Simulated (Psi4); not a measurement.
# GeH3O (SMILES [OH][GeH2]) at UB97-D/jun-cc-pVTZ (density fitting)

Aim: the energy change on altering one bond length of GeH3O at UB97-D/jun-cc-pVTZ (density fitting), from 2 runs. 

The results are computed with Psi4 1.11.

## Step 1: The structure to begin with

The species is GeH3O (5 atoms), meant as a doublet with charge 0. As SMILES, `[OH][GeH2]`. The shape is that of a PBE0-D4/def2-TZVP optimisation. This is one conformer, not always the lowest.

Bond lengths: O1–Ge2 1.786 Å, O1–H3 0.960 Å, Ge2–H4 1.546 Å, Ge2–H5 1.557 Å. Angles: O1–Ge2–H4 103.8°, O1–Ge2–H5 108.9°, Ge2–O1–H3 112.6°, H4–Ge2–H5 111.8°.

## Step 2: The polarisability at UB97-D/jun-cc-pVTZ (density fitting)

Input file geh3o.in:

```
memory 1.6 GB

molecule {
  0 2
  O
  Ge 1 1.78569
  H 1 0.96014 2 112.57468
  H 2 1.545683 1 103.75107 3 165.58826
  H 2 1.557015 4 111.78218 1 117.23472
}

set basis jun-cc-pVTZ
set reference uks
set scf_type disk_df

E, wfn = properties('b97-d', properties=['dipole_polarizabilities'], return_wfn=True)
print_variables()
```

Run with:

```console
$ psi4 -n 1 geh3o.in geh3o.out
```

geh3o.out, shortened:

```text
[...]
  Running in c1 symmetry.
[...]
  Nuclear repulsion =  113.083778088950794
[...]
  Multiplicity = 2
[...]
  Nalpha       = 22
  Nbeta        = 21
[...]
    Number of basis functions: 133
[...]
   @DF-UKS iter   1: -2153.65102882276688   -1.96077e+00   1.74020e-02 ADIIS/DIIS
[...]
   @DF-UKS iter  10: -2155.07149596218414   -5.13401e-08   6.10594e-07 DIIS
[...]
   @S^2 Observed:                7.526686841E-01
[...]
    Orbital Energies [Eh]
    ---------------------
    Alpha Occupied:
       1A   -397.002953     2A    -49.298795     3A    -43.956042
       4A    -43.955179     5A    -43.954629     6A    -18.768091
       7A     -6.016630     8A     -4.238296     9A     -4.236963
      10A     -4.234733    11A     -1.148104    12A     -1.143332
      13A     -1.142484    14A     -1.141108    15A     -1.140818
      16A     -0.915261    17A     -0.516225    18A     -0.419687
      19A     -0.334455    20A     -0.312860    21A     -0.289219
      22A     -0.182240
    Alpha Virtual:
      23A     -0.041891    24A     -0.014337    25A      0.011940
[...]
  @DF-UKS Final Energy: -2155.07149596218414
   => Energetics <=
    Nuclear Repulsion Energy =            113.0837780889507940
    One-Electron Energy =               -3226.7261092975331849
    Two-Electron Energy =                1048.3908350825895468
    DFT Exchange-Correlation Energy =     -89.8185729444275580
    Empirical Dispersion Energy =          -0.0014268917634708
    VV10 Nonlocal Energy =                  0.0000000000000000
    Total Energy =                      -2155.0714959621841444
[...]
 Multipole Moments:
 ------------------------------------------------------------------------------------
     Multipole            Electronic (a.u.)      Nuclear  (a.u.)        Total (a.u.)
 ------------------------------------------------------------------------------------
 L = 1.  Multiply by 2.5417464519 to convert [e a0] to [Debye]
 Dipole X            :          1.4457639           -1.4522986           -0.0065348
 Dipole Y            :          0.0279464            0.4521303            0.4800767
 Dipole Z            :          3.4693158           -3.3161211            0.1531947
 Magnitude           :                                                    0.5039692
[...]
```

It took 67 s on 1 thread of Intel Xeon Platinum 8259CL at 2.50GHz (Skylake/Cascade Lake), shared host; peak memory 1.2 GiB.

## Step 3: The distorted shape, same level

Input file calc.py:

```python
import psi4

psi4.set_memory(1600000000)
psi4.set_num_threads(1)
psi4.set_output_file('psi4.out', False)

mol = psi4.geometry("""
0 2
O      0.83729985    -2.31495986     0.95433059
Ge    -0.98284656     0.78631504     0.03344815
H      2.23928766    -1.99710792     2.06133215
H     -2.63956945    -0.02721206    -2.23044374
H      0.97113026     2.84970700    -0.72924531
units bohr
""")

psi4.set_options(dict(basis='jun-cc-pVTZ', reference='uks', scf_type='disk_df'))

result, w = psi4.properties('b97-d', properties=['dipole_polarizabilities'], molecule=mol, return_wfn=True)
print(f'b97-d energy: {result:.10f} Eh')
for k, v in sorted(psi4.core.scalar_variables().items()):
    print(f'{k:45s} {v:18.10f}')
```

Run with:

```console
$ python calc.py
```

psi4.out, shortened:

```text
[...]
  Running in c1 symmetry.
[...]
  Nuclear repulsion =  105.517712463235284
[...]
  Multiplicity = 2
[...]
  Nalpha       = 22
  Nbeta        = 21
[...]
    Number of basis functions: 133
[...]
   @DF-UKS iter   1: -2153.67802123830825   -2.14459e+00   1.71441e-02 ADIIS/DIIS
[...]
   @DF-UKS iter  11: -2155.06496940124407   -2.80561e-08   4.76424e-07 DIIS
[...]
   @S^2 Observed:                7.528175522E-01
[...]
    Orbital Energies [Eh]
    ---------------------
    Alpha Occupied:
       1A   -397.016602     2A    -49.311638     3A    -43.969166
       4A    -43.968340     5A    -43.967339     6A    -18.759526
       7A     -6.027504     8A     -4.249932     9A     -4.247462
      10A     -4.244963    11A     -1.155396    12A     -1.153978
      13A     -1.152259    14A     -1.151686    15A     -1.150467
      16A     -0.889856    17A     -0.508300    18A     -0.408287
      19A     -0.329215    20A     -0.303313    21A     -0.273165
      22A     -0.194021
    Alpha Virtual:
      23A     -0.056657    24A     -0.020564    25A      0.011544
[...]
  @DF-UKS Final Energy: -2155.06496940124407
   => Energetics <=
    Nuclear Repulsion Energy =            105.5177124632352843
    One-Electron Energy =               -3211.4593494151667983
    Two-Electron Energy =                1040.6427021439653799
    DFT Exchange-Correlation Energy =     -89.7645953739022815
    Empirical Dispersion Energy =          -0.0014392193756236
    VV10 Nonlocal Energy =                  0.0000000000000000
    Total Energy =                      -2155.0649694012440705
[...]
 Multipole Moments:
 ------------------------------------------------------------------------------------
     Multipole            Electronic (a.u.)      Nuclear  (a.u.)        Total (a.u.)
 ------------------------------------------------------------------------------------
 L = 1.  Multiply by 2.5417464519 to convert [e a0] to [Debye]
 Dipole X            :         -2.8877594            2.9698737            0.0821142
 Dipole Y            :          3.3015993           -2.6782934            0.6233059
 Dipole Z            :          0.1061025            0.0192265            0.1253290
 Magnitude           :                                                    0.6410619
[...]
```

The script printed:

```text
b97-d energy: -2155.0649694012 Eh
B97-D DISPERSION CORRECTION ENERGY                 -0.0014392194
CURRENT ENERGY                                  -2155.0649694012
CURRENT REFERENCE ENERGY                        -2155.0649694012
DD SOLVATION ENERGY                                 0.0000000000
DFT FUNCTIONAL TOTAL ENERGY                     -2155.0635301819
DFT TOTAL ENERGY                                -2155.0649694012
DFT VV10 ENERGY                                     0.0000000000
DFT XC ENERGY                                     -89.7645953739
DIPOLE POLARIZABILITY XX                           43.3795374586
DIPOLE POLARIZABILITY XY                           -2.8346621023
DIPOLE POLARIZABILITY XZ                            3.1608838505
DIPOLE POLARIZABILITY YX                           -2.8346633417
DIPOLE POLARIZABILITY YY                           47.3833319388
DIPOLE POLARIZABILITY YZ                           -3.1454391438
DIPOLE POLARIZABILITY ZX                            3.1608837099
DIPOLE POLARIZABILITY ZY                           -3.1454392900
DIPOLE POLARIZABILITY ZZ                           40.4692854362
DISPERSION CORRECTION ENERGY                       -0.0014392194
GRID ELECTRONS ALPHA                               21.9999990631
GRID ELECTRONS BETA                                20.9999991783
GRID ELECTRONS TOTAL                               42.9999982415
NUCLEAR REPULSION ENERGY                          105.5177124632
ONE-ELECTRON ENERGY                             -3211.4593494152
PCM POLARIZATION ENERGY                             0.0000000000
PE ENERGY                                           0.0000000000
SCF ITERATION ENERGY                            -2155.0649694012
SCF ITERATIONS                                     11.0000000000
SCF TOTAL ENERGY                                -2155.0649694012
TWO-ELECTRON ENERGY                              1040.6427021440
XC GRID RADIAL POINTS                              75.0000000000
XC GRID SPHERICAL POINTS                          302.0000000000
XC GRID TOTAL POINTS                           110614.0000000000
```

It took 66 s on 1 thread of Intel Xeon Platinum 8259CL at 2.50GHz (Skylake/Cascade Lake), shared host; peak memory 1.2 GiB.

## Step 4: Outcome

At UB97-D/jun-cc-pVTZ (density fitting):

| quantity | value |
| --- | --- |
| first shape: total energy | -2155.07150 Eh |
| first shape: dipole moment | 1.28 D |
| first shape: HOMO energy (highest over α and β) | -4.96 eV |
| first shape: LUMO energy (lowest over α and β) | -4.01 eV |
| first shape: dispersion energy | -3.75 kJ/mol |
| first shape: ⟨S²⟩ | 0.753 |
| first shape: mean static polarisability | 41.5 bohr³ |
| distorted shape: total energy | -2155.06497 Eh |
| distorted shape: dipole moment | 1.63 D |
| distorted shape: HOMO energy (highest over α and β) | -5.28 eV |
| distorted shape: LUMO energy (lowest over α and β) | -4.30 eV |
| distorted shape: dispersion energy | -3.78 kJ/mol |
| distorted shape: ⟨S²⟩ | 0.753 |
| distorted shape: mean static polarisability | 43.7 bohr³ |
| energy change with the O1–Ge2 bond stretched from 1.786 to 1.964 Å | 0.178 eV |

What this shows: With the O1–Ge2 bond stretched from 1.786 to 1.964 Å the energy rises by 0.18 eV (17.1 kJ/mol). The first shape isn't relaxed at this level, so the change isn't measured from a minimum.
